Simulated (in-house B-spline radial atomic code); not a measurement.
# Og⁶⁶⁺: ionisation energy by several methods

Wanted: one ionisation energy, Og⁶⁶⁺ to configuration [Kr] 4d10 4f5, up the ladder of functionals.

Program: in-house B-spline radial atomic code version 1. Level of theory: scalar-relativistic (X2C), several functionals, spin-polarised, exact exchange averaged over the configuration; spherical all-electron atom at the radial basis limit. These are calculated values, not measurements, unless marked.

## (1) The system

- element: oganesson (Z = 118)
- charge: +66
- electrons: 52
- configuration: [Kr] 4d10 4f6
- nucleus: Fermi, rms radius 6.135 fm

Outer shells as boxes (Hund's rule):

[Kr] 4d10 4f6
```
[Kr] core
4d [↑↓][↑↓][↑↓][↑↓][↑↓]
4f [↑ ][↑ ][↑ ][↑ ][↑ ][↑ ][  ]
```

Where spins are not typed, each open shell is filled with up spins first.

The configuration is taken from the isoelectronic series, and need not be the lowest at this charge.

## (2) BHandHLYP, a global hybrid

The run's settings:

```ini
Z = 118
electrons = 52.0
configuration = [Kr] 4d10 4f6
hamiltonian = x2c
method = bhandhlyp
spin_polarised = True
nucleus = fermi
rms_radius = 6.1351936736526005
mass_number = 295
atomic_mass = 295.216178
speed_of_light = 137.035999084
exact_exchange = averaged over the configuration
```

Launch:

```
> python run_scf.py task.json out
```

One command runs all members of the session, one after another, from task.json.

The program writes no log. Results of the run, from its result record (rounded, main fields):

```text
{
  "status": "converged",
  "scf [iteration, energy, orbital gradient]": [
    [1, -50728.9129893, 12.2],
    [2, -50912.9467144, 1.9],
    [3, -50919.1581746, 0.759],
    [4, -50920.1639433, 0.302],
    [5, -50920.3476054, 0.0617],
    [6, -50920.3555167, 0.000761],
    [7, -50920.3555175, 1.61e-05],
    [8, -50920.3555175, 3.19e-07]
  ],
  "energy [hartree]": {"total": -50920.3555175, "kinetic": 79192.3533439, "nuclear": -139472.438674, "coulomb": 10005.0967932, "exact_exchange": -316.323343722, "xc": -329.043636732},
  "orbitals [hartree, bohr; first row names the columns]": [
    ["name", "occ", "eps", "<r>", "<r^2>", "<1/r>", "r_max"],
    ["1s up", 1.0, -8285.0249, 0.00772, 9.3201e-05, 279.28, 0.0033395],
    ["1s down", 1.0, -8285.0271, 0.00772, 9.3201e-05, 279.28, 0.0033395],
    ["2s up", 1.0, -1841.3558, 0.035704, 0.0015906, 71.37, 0.030365],
    ["2s down", 1.0, -1841.332, 0.035703, 0.0015904, 71.373, 0.030364],
    ["2p up", 3.0, -1389.2568, 0.037337, 0.0017413, 35.771, 0.028166],
    ["2p down", 3.0, -1389.2206, 0.037334, 0.0017409, 35.773, 0.028165],
    ["3s up", 1.0, -596.61854, 0.0962, 0.010779, 23.327, 0.089962],
    ["3s down", 1.0, -595.98256, 0.09611, 0.010759, 23.359, 0.089916],
    ["3p up", 3.0, -475.7032, 0.10621, 0.013238, 14.18, 0.098882],
    ["3p down", 3.0, -474.86515, 0.10607, 0.013202, 14.202, 0.098797],
    ["3d up", 5.0, -400.86902, 0.10035, 0.011744, 11.921, 0.083266],
    ["3d down", 5.0, -399.99081, 0.10012, 0.011687, 11.943, 0.083137],
    ["4s up", 1.0, -258.79515, 0.20116, 0.045913, 9.8277, 0.19704],
    ["4s down", 1.0, -257.73777, 0.20135, 0.045992, 9.8035, 0.19706],
    ["4p up", 3.0, -217.0906, 0.22377, 0.057052, 6.7631, 0.22017],
    ["4p down", 3.0, -216.12855, 0.22415, 0.057225, 6.7409, 0.22028],
    ["4d up", 5.0, -188.05631, 0.22916, 0.060291, 5.8575, 0.22259],
    ["4d down", 5.0, -186.94929, 0.2298, 0.060592, 5.8311, 0.22279],
    ["4f up", 6.0, -166.86606, 0.21097, 0.050357, 5.4478, 0.18204]
  ],
  "sum_r [bohr^k]": {"-1": 1318.371, "1": 7.449239, "2": 1.573114},
  "ionisation_energy [hartree]": 167.794914
}
```

Run time: 0.82 s. Hardware: 1 thread, shared host.

The run also solves the next ion with the same method; the record keeps the difference, ionisation_energy.

## (3) ωB97X, a range-separated hybrid

Settings: those of step 2 with these lines changed.

```diff
@@ -4,3 +4,3 @@
 hamiltonian = x2c
-method = bhandhlyp
+method = wb97x
 spin_polarised = True
```

Results of the run:

```text
{
  "status": "converged",
  "iterations": 8,
  "energy [hartree]": {"total": -50928.7137894, "kinetic": 79244.6560456, "nuclear": -139525.565067, "coulomb": 10006.6359438, "exact_exchange": -107.047822294, "xc": -547.392889176},
  "orbitals [hartree, bohr; first row names the columns]": [
    ["name", "occ", "eps", "<r>"],
    ["1s up", 1.0, -8266.7222, 0.0077216],
    ["1s down", 1.0, -8266.7236, 0.0077216],
    ["2s up", 1.0, -1834.8378, 0.035709],
    ["2s down", 1.0, -1834.8199, 0.035708],
    ["2p up", 3.0, -1384.1861, 0.037339],
    ["2p down", 3.0, -1384.1609, 0.037337],
    ["3s up", 1.0, -593.49269, 0.09621],
    ["3s down", 1.0, -592.98967, 0.096132],
    ["3p up", 3.0, -473.20133, 0.10624],
    ["3p down", 3.0, -472.55093, 0.10613],
    ["3d up", 5.0, -398.90873, 0.10034],
    ["3d down", 5.0, -398.31491, 0.10018],
    ["4s up", 1.0, -257.34716, 0.20099],
    ["4s down", 1.0, -256.50435, 0.2012],
    ["4p up", 3.0, -215.90641, 0.22382],
    ["4p down", 3.0, -215.17941, 0.22413],
    ["4d up", 5.0, -187.21119, 0.22912],
    ["4d down", 5.0, -186.44314, 0.22959],
    ["4f up", 6.0, -166.24152, 0.21083]
  ],
  "sum_r [bohr^k]": {"-1": 1319.03, "1": 7.447526, "2": 1.571963},
  "ionisation_energy [hartree]": 167.739607
}
```

It took 1.4 s on 1 thread, shared host.

## (4) The ladder

| method | rung | total energy (hartree) | ΔSCF (eV) | −ε highest (eV) |
| --- | --- | --- | --- | --- |
| BHandHLYP | global hybrid | -50920.3555 | 4565.93 | 4540.66 (4f up) |
| ωB97X | range-separated hybrid | -50928.7138 | 4564.43 | 4523.66 (4f up) |

What this shows: For the ionisation energy the methods span 1.50 eV, from ωB97X (4564.43 eV) to BHandHLYP (4565.93 eV), which is 0.033 % of the mean. No tabulated value is at hand. Relativistic terms that a run leaves out are large in so heavy an atom.

Members of this set that are not shown: 1 did not converge.

What each method cost (CPU seconds, one thread, shared host; runs marked * also made radial tables):

| method | CPU time |
| --- | --- |
| BHandHLYP | 0.81 s |
| ωB97X | 1.4 s |
